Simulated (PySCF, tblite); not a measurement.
**C₂H₉GeN₃Si: geometry, infrared bands and NMR shifts**

Wanted: the infrared bands and NMR shifts of C₂H₉GeN₃Si (`N#C[Si@@H](N)C[NH][GeH3]`), by calculation.

Computed with tblite 0.8.0 and PySCF 2.14.0, with density-fitted response routines of our own, on a single molecule in the gas phase. Atoms are numbered from 0 throughout.

## (1) The molecule as given

16 atoms, charge 0, multiplicity 1; geometry from: force field or distance geometry start.

Bonds of the start (Å): N0–C1 1.15, C1–Si2 1.82, Si2–N3 1.79, Si2–C4 1.86, C4–N5 1.42, N5–Ge6 1.84, Si2–H7 1.46, N3–H8 1.03, N3–H9 1.04, C4–H10 1.11, C4–H11 1.12, N5–H12 1.06, Ge6–H13 1.57, Ge6–H14 1.54, Ge6–H15 1.56.

## (2) Geometry optimisation with GFN2-xTB

Job settings and geometry (Å):

```
{"job": {"kind": "relax", "xc": "GFN2-xTB", "basis": "xTB"}, "charge": 0, "multiplicity": 1}
N     -1.140000     2.723400     1.587400
C     -1.123000     1.695800     1.072500
Si    -1.047100     0.054500     0.296900
N     -2.696800    -0.359300    -0.264500
C      0.089000     0.127700    -1.179700
N      1.422300     0.466200    -0.809000
Ge     2.246100    -0.690600     0.365600
H     -0.627000    -0.957500     1.267900
H     -3.314200    -0.553500     0.540500
H     -2.676500    -1.162000    -0.932200
H      0.006600    -0.803500    -1.781300
H     -0.297800     0.947300    -1.838800
H      1.538500     1.483400    -0.535100
H      3.565900    -1.246200    -0.281700
H      1.349400    -1.845200     0.863600
H      2.696800     0.128400     1.616500
```

On the command line:

```
> OMP_NUM_THREADS=1 python probes_run.py task.json out
```

This one command runs all jobs of the session in turn.

The program printed:

```text
step      E/eV     max force
  0    -577.27272    2.803
  1    -577.49573    3.677
  2    -577.39499    5.012
  3    -577.63363    0.799
  4    -577.66378    0.540
  5    -577.70371    0.886
  6    -577.72155    0.413
  7    -577.73189    0.246
  8    -577.74332    0.428
  9    -577.75547    0.546
 10    -577.76745    0.418
 11    -577.77630    0.293
 12    -577.78359    0.302
 13    -577.79084    0.391
 14    -577.79779    0.281
 15    -577.80396    0.260
 16    -577.80913    0.194
 17    -577.81385    0.249
 18    -577.81897    0.228
 19    -577.82406    0.225
 20    -577.82821    0.148
 21    -577.83159    0.183
 22    -577.83521    0.181
 23    -577.84001    0.184
 24    -577.84634    0.200
 25    -577.85380    0.205
 26    -577.86159    0.270
 27    -577.86872    0.228
 28    -577.87443    0.155
 29    -577.87842    0.162
 30    -577.88129    0.145
 31    -577.88402    0.135
 32    -577.88684    0.162
 33    -577.88924    0.128
 34    -577.89083    0.104
 35    -577.89196    0.095
 36    -577.89320    0.116
 37    -577.89498    0.140
 38    -577.89698    0.096
 39    -577.89801    0.066
 40    -577.89868    0.074
 41    -577.89957    0.118
 42    -577.90079    0.145
 43    -577.90212    0.113
 44    -577.90296    0.069
 45    -577.90346    0.065
 46    -577.90400    0.062
 47    -577.90490    0.096
 48    -577.90597    0.094
 49    -577.90682    0.060
 50    -577.90735    0.055
 51    -577.90772    0.052
 52    -577.90814    0.062
 53    -577.90866    0.063
 54    -577.90919    0.050
 55    -577.90963    0.050
 56    -577.90995    0.043
 57    -577.91023    0.041
 58    -577.91049    0.038
 59    -577.91074    0.044
 60    -577.91100    0.041
 61    -577.91130    0.042
 62    -577.91170    0.060
 63    -577.91220    0.067
 64    -577.91272    0.054
 65    -577.91315    0.054
 66    -577.91346    0.052
 67    -577.91377    0.049
 68    -577.91428    0.064
 69    -577.91521    0.104
 70    -577.91663    0.128
 71    -577.91824    0.110
 72    -577.91969    0.090
 73    -577.92062    0.092
 74    -577.91844    0.202
 75    -577.92190    0.098
 76    -577.92261    0.085
 77    -577.92635    0.241
 78    -577.92759    0.233
 79    -577.92894    0.117
 80    -577.92997    0.058
 81    -577.93065    0.077
 82    -577.93137    0.133
 83    -577.93267    0.159
 84    -577.93596    0.123
 85    -577.93846    0.167
 86    -577.94072    0.262
 87    -577.94267    0.254
 88    -577.94469    0.248
 89    -577.94816    0.139
 90    -577.95313    0.128
 91    -577.95535    0.316
 92    -577.95862    0.267
 93    -577.96261    0.159
 94    -577.96873    0.124
 95    -577.97100    0.124
 96    -577.97364    0.097
 97    -577.97541    0.111
 98    -577.97771    0.148
 99    -577.98005    0.144
100    -577.98221    0.209
101    -577.98486    0.189
102    -577.98739    0.086
103    -577.98947    0.077
104    -577.98996    0.058
105    -577.99034    0.045
106    -577.99071    0.057
107    -577.99155    0.071
108    -577.99261    0.067
109    -577.99364    0.055
110    -577.99437    0.046
111    -577.99495    0.042
112    -577.99547    0.046
113    -577.99589    0.040
114    -577.99615    0.033
115    -577.99633    0.032
116    -577.99652    0.028
117    -577.99671    0.041
118    -577.99684    0.032
119    -577.99690    0.017
120    -577.99692    0.012
121    -577.99695    0.014
122    -577.99700    0.026
123    -577.99708    0.031
124    -577.99717    0.026
125    -577.99724    0.013
126    -577.99727    0.012
127    -577.99729    0.015
128    -577.99731    0.014
129    -577.99733    0.013
130    -577.99736    0.011
131    -577.99738    0.009
```

Step by step: (not every step is listed) (the energy doesn't fall at every step)

| step | energy from step 0 (eV) | largest force (eV/Å) |
| --- | --- | --- |
| 0 | 0.0000 | 2.8025 |
| 1 | -0.2230 | 3.6772 |
| 2 | -0.1223 | 5.0124 |
| 3 | -0.3609 | 0.7985 |
| 4 | -0.3911 | 0.5400 |
| 5 | -0.4310 | 0.8858 |
| 6 | -0.4488 | 0.4135 |
| 7 | -0.4592 | 0.2458 |
| 8 | -0.4706 | 0.4276 |
| 19 | -0.5513 | 0.2252 |
| 30 | -0.6086 | 0.1447 |
| 41 | -0.6268 | 0.1185 |
| 52 | -0.6354 | 0.0623 |
| 63 | -0.6395 | 0.0675 |
| 74 | -0.6457 | 0.2025 |
| 85 | -0.6657 | 0.1668 |
| 96 | -0.7009 | 0.0972 |
| 107 | -0.7188 | 0.0715 |
| 118 | -0.7241 | 0.0324 |
| 126 | -0.7245 | 0.0116 |
| 127 | -0.7246 | 0.0154 |
| 128 | -0.7246 | 0.0136 |
| 129 | -0.7246 | 0.0126 |
| 130 | -0.7246 | 0.0107 |
| 131 | -0.7247 | 0.0094 |

Distances of close pairs at the start and the end, largest changes first:

| bond | before (Å) | after (Å) | change (Å) |
| --- | --- | --- | --- |
| Ge6–H13 | 1.571 | 1.490 | -0.081 |
| Si2–N3 | 1.791 | 1.718 | -0.073 |
| C1–Si2 | 1.817 | 1.872 | +0.055 |
| Ge6–H15 | 1.562 | 1.512 | -0.050 |
| N5–H12 | 1.060 | 1.011 | -0.048 |
| Ge6–H14 | 1.544 | 1.497 | -0.048 |
| Si2–C4 | 1.865 | 1.907 | +0.043 |
| N5–Ge6 | 1.843 | 1.805 | -0.038 |

The end geometry stands in the next job.

## (3) Vibrational analysis with GFN2-xTB

Job settings and geometry (Å):

```
{"job": {"kind": "ir", "xc": "GFN2-xTB", "basis": "xTB"}, "charge": 0, "multiplicity": 1}
N     -1.048507     2.931528     1.255679
C     -1.157816     1.833990     0.946769
Si    -1.244751     0.031935     0.448495
N     -2.814361    -0.173097    -0.218841
C      0.009499    -0.215467    -0.967066
N      1.348069     0.301957    -0.701049
Ge     2.574611    -0.631432     0.237571
H     -0.881439    -0.735504     1.650619
H     -3.622736     0.066097     0.331764
H     -3.011017    -0.974183    -0.796128
H      0.116763    -1.281708    -1.185001
H     -0.364699     0.256542    -1.883035
H      1.315208     1.294532    -0.509625
H      3.829711     0.168609     0.167186
H      2.704451    -1.943141    -0.471528
H      2.239415    -0.921715     1.682779
```

The program printed:

```text
mode    cm-1     km/mol
  1      18.6      3.16
  2      61.2      1.02
  3      78.1      4.84
  4     129.8      1.21
  5     144.9      0.59
  6     156.8      6.75
  7     202.6     10.95
  8     227.7      5.06
  9     296.7      1.60
 10     337.2      5.38
 11     346.3      0.98
 12     501.9    114.17
 13     514.3    170.05
 14     538.4    144.51
 15     557.9    103.03
 16     594.4      3.76
 17     627.6     56.48
 18     657.8    206.93
 19     665.9    196.08
 20     714.2      2.00
 21     772.8    239.99
 22     797.9      4.03
 23     818.8    205.14
 24     835.4    138.59
 25     861.4    168.63
 26     919.4    172.43
 27    1097.9     60.14
 28    1137.9     42.23
 29    1261.5     10.38
 30    1348.8     30.25
 31    1466.2      0.84
 32    1512.3     53.65
 33    1891.4    297.74
 34    2014.4    358.31
 35    2089.6    427.39
 36    2178.6    302.98
 37    2357.7     25.20
 38    2900.9     59.10
 39    2939.0     44.71
 40    3395.9      4.07
 41    3476.5      6.27
 42    3511.5      0.82
```

The strongest bands and the atoms that carry them (share of the mass-weighted mode):

| cm⁻¹ | km/mol | atoms |
| --- | --- | --- |
| 658 | 206.9 | H7 50 %, N5 15 % |
| 666 | 196.1 | H7 52 %, H12 11 % |
| 773 | 240.0 | H14 41 %, H13 38 %, H15 12 % |
| 819 | 205.1 | H13 46 %, H15 27 % |
| 1891 | 297.7 | H15 94 % |
| 2014 | 358.3 | H14 77 %, H13 17 % |
| 2090 | 427.4 | H13 79 %, H14 19 % |
| 2179 | 303.0 | H7 97 % |

## (4) NMR shieldings: PBE0/pcSseg-1

Same as in step 3 but for these lines:

```diff
@@ -1,2 +1,2 @@
-{"job": {"kind": "ir", "xc": "GFN2-xTB", "basis": "xTB"}, "charge": 0, "multiplicity": 1}
+{"job": {"kind": "nmr", "xc": "PBE0", "basis": "pcSseg-1"}, "charge": 0, "multiplicity": 1}
 N     -1.048507     2.931528     1.255679
```

Method: GIAO PBE0/pcSseg-1 NMR shielding, non-relativistic, gas phase.

The program printed:

```text
coarse grid: 61800 points
cycle   1  E = -2611.3457153539  dE = -4.048e-02  |g| = 1.009e+00  |ddm| = 3.747e+00
cycle   2  E = -2611.2003648743  dE =  1.454e-01  |g| = 1.265e+00  |ddm| = 1.347e+00
cycle   3  E = -2611.4321766344  dE = -2.318e-01  |g| = 3.526e-01  |ddm| = 9.665e-01
cycle   4  E = -2611.4562134116  dE = -2.404e-02  |g| = 1.111e-01  |ddm| = 2.250e-01
cycle   5  E = -2611.4584616326  dE = -2.248e-03  |g| = 3.182e-02  |ddm| = 8.498e-02
cycle   6  E = -2611.4586640202  dE = -2.024e-04  |g| = 5.498e-03  |ddm| = 2.651e-02
cycle   7  E = -2611.4586690049  dE = -4.985e-06  |g| = 1.939e-03  |ddm| = 6.181e-03
final grid: 128704 points
cycle   8  E = -2611.4586864609  dE =  8.205e-07  |g| = 2.818e-03  |ddm| = 4.380e-03
cycle   9  E = -2611.4586842781  dE =  2.183e-06  |g| = 4.280e-03  |ddm| = 5.777e-03
cycle  10  E = -2611.4586881292  dE = -3.851e-06  |g| = 2.211e-04  |ddm| = 3.519e-03
cycle  11  E = -2611.4586881404  dE = -1.122e-08  |g| = 4.672e-05  |ddm| = 2.107e-04
cycle  12  E = -2611.4586881409  dE = -4.220e-10  |g| = 1.372e-05  |ddm| = 3.717e-05
converged SCF energy = -2611.4586881409

GIAO shielding tensors (ppm)
atom      isotropic    diamagn.    paramagn.     s11        s22        s33       span
  0 N      -89.616     338.587    -428.202   -302.729   -269.795    303.677    606.406
  1 C       60.639     264.622    -203.982    -53.652    -51.537    287.107    340.759
  2 Si     398.906     879.873    -480.967    366.835    378.465    451.419     84.584
  3 N      258.099     315.476     -57.376    224.973    263.670    285.654     60.681
  4 C      149.403     251.387    -101.984    119.564    141.649    186.997     67.433
  5 N      269.102     325.425     -56.323    223.137    267.023    317.145     94.007
  6 Ge    1464.546    2756.430   -1291.884   1333.540   1394.045   1666.052    332.513
  7 H       26.509      30.013      -3.504     23.046     25.637     30.843      7.798
  8 H       31.248      27.876       3.373     23.288     27.145     43.312     20.024
  9 H       31.585      30.193       1.392     23.772     28.199     42.783     19.011
 10 H       29.037      32.501      -3.464     24.241     29.160     33.711      9.470
 11 H       28.340      31.085      -2.745     22.498     27.715     34.808     12.310
 12 H       31.973      35.594      -3.622     21.652     31.041     43.225     21.573
 13 H       27.434      28.931      -1.497     20.607     22.516     39.180     18.573
 14 H       27.557      29.408      -1.851     21.053     23.096     38.522     17.469
 15 H       26.908      29.549      -2.640     19.304     23.254     38.167     18.863
```

Wall time 63 s (1 thread of Arm Neoverse N1, shared host); peak memory 1 GiB.

Shifts follow as δ = σ(reference) − σ, with reference shieldings (ppm) from runs at the same level and on the same kind of geometry: 1H TMS 31.72, 13C TMS 186.9, 29Si TMS 349.2, 15N NH3 267.7, 73Ge GeMe4 1331. The references are single molecules in the gas phase, so shifts against H2O, NH3, PH3, H3PO4 or CFCl3 are not on the usual liquid scales and can be off by tens of ppm. Atoms listed in one row are averaged.

| atoms | environment | σ (ppm) | δ (ppm) |
| --- | --- | --- | --- |
| C1 | nitrile carbon | 60.6 | 126.3 |
| C4 | sp3 CH2 bonded to N and Si | 149.4 | 37.5 |
| H7 | hydrogen on a silicon bonded to 2 C, N | 26.51 | 5.21 |
| H13, H14, H15 | hydrogen on a germanium bonded to N | 27.30 | 4.42 |
| H11 | hydrogen on an sp3 CH2 bonded to N and Si | 28.34 | 3.38 |
| H10 | hydrogen on an sp3 CH2 bonded to N and Si | 29.04 | 2.68 |
| H8, H9 | hydrogen on a nitrogen bonded to Si | 31.42 | 0.30 |
| H12 | hydrogen on a nitrogen bonded to C, Ge | 31.97 | -0.26 |
| N0 | nitrile nitrogen | -89.6 | 357.3 |
| N3 | nitrogen bonded to Si, 2 H | 258.1 | 9.6 |
| N5 | nitrogen bonded to C, Ge, H | 269.1 | -1.4 |
| Si2 | silicon bonded to 2 C, N, H | 398.9 | -49.7 |
| Ge6 | germanium bonded to N, 3 H | 1465 | -134 |

Charges from the same density, by scheme (e):

| atoms | Mulliken | IAO | Hirshfeld | ESP fit |
| --- | --- | --- | --- | --- |
| N0 | -0.21 | -0.20 | -0.20 | -0.41 |
| C1 | -0.22 | -0.17 | -0.03 | 0.21 |
| Si2 | 0.93 | 1.01 | 0.42 | 0.61 |
| N3 | -0.62 | -0.84 | -0.31 | -1.08 |
| C4 | -0.30 | -0.43 | -0.11 | -0.01 |
| N5 | -0.73 | -0.63 | -0.25 | -0.74 |
| Ge6 | 0.42 | 0.62 | 0.35 | 0.38 |

Mayer bond orders: N0–C1 2.93, C1–Si2 0.78, Si2–N3 1.07, Si2–C4 0.92, C4–N5 0.94, N5–Ge6 0.91.

## (5) Outcome

| quantity | value |
| --- | --- |
| strongest single infrared mode (GFN2-xTB) | 2090 cm⁻¹, 427 km/mol |
| zero-point energy (GFN2-xTB) | 67.1 kcal/mol |
| 13C shifts against TMS (PBE0/pcSseg-1) | 126.3, 37.5 ppm |
| 1H shifts against TMS (PBE0/pcSseg-1, means over atoms taken as alike) | 5.21, 4.42, 3.38, 2.68, 0.30, -0.26 ppm |
| 15N shifts against NH3 (PBE0/pcSseg-1) | 357.3, 9.6, -1.4 ppm |
| 29Si shifts against TMS (PBE0/pcSseg-1) | -49.7 ppm |
| 73Ge shifts against GeMe4 (PBE0/pcSseg-1) | -134 ppm |

What this shows: The optimisation took 131 steps and gained 0.725 eV; among the close pairs (by a distance rule), Ge6–H13 changed most, from 1.571 to 1.490 Å. No mode is imaginary among the 42: a minimum at this level. The strongest single mode, at 2090 cm⁻¹, moves mainly H13. GFN2-xTB is a fitted tight-binding method: band positions and strengths are rough. Its intensities can rank the bands wrongly. At PBE0/pcSseg-1: The largest span, 606 ppm, is at N0, where the paramagnetic term is -428 ppm. Spin-orbit coupling is left out, which matters for shieldings and couplings at and beside the heavy atoms.
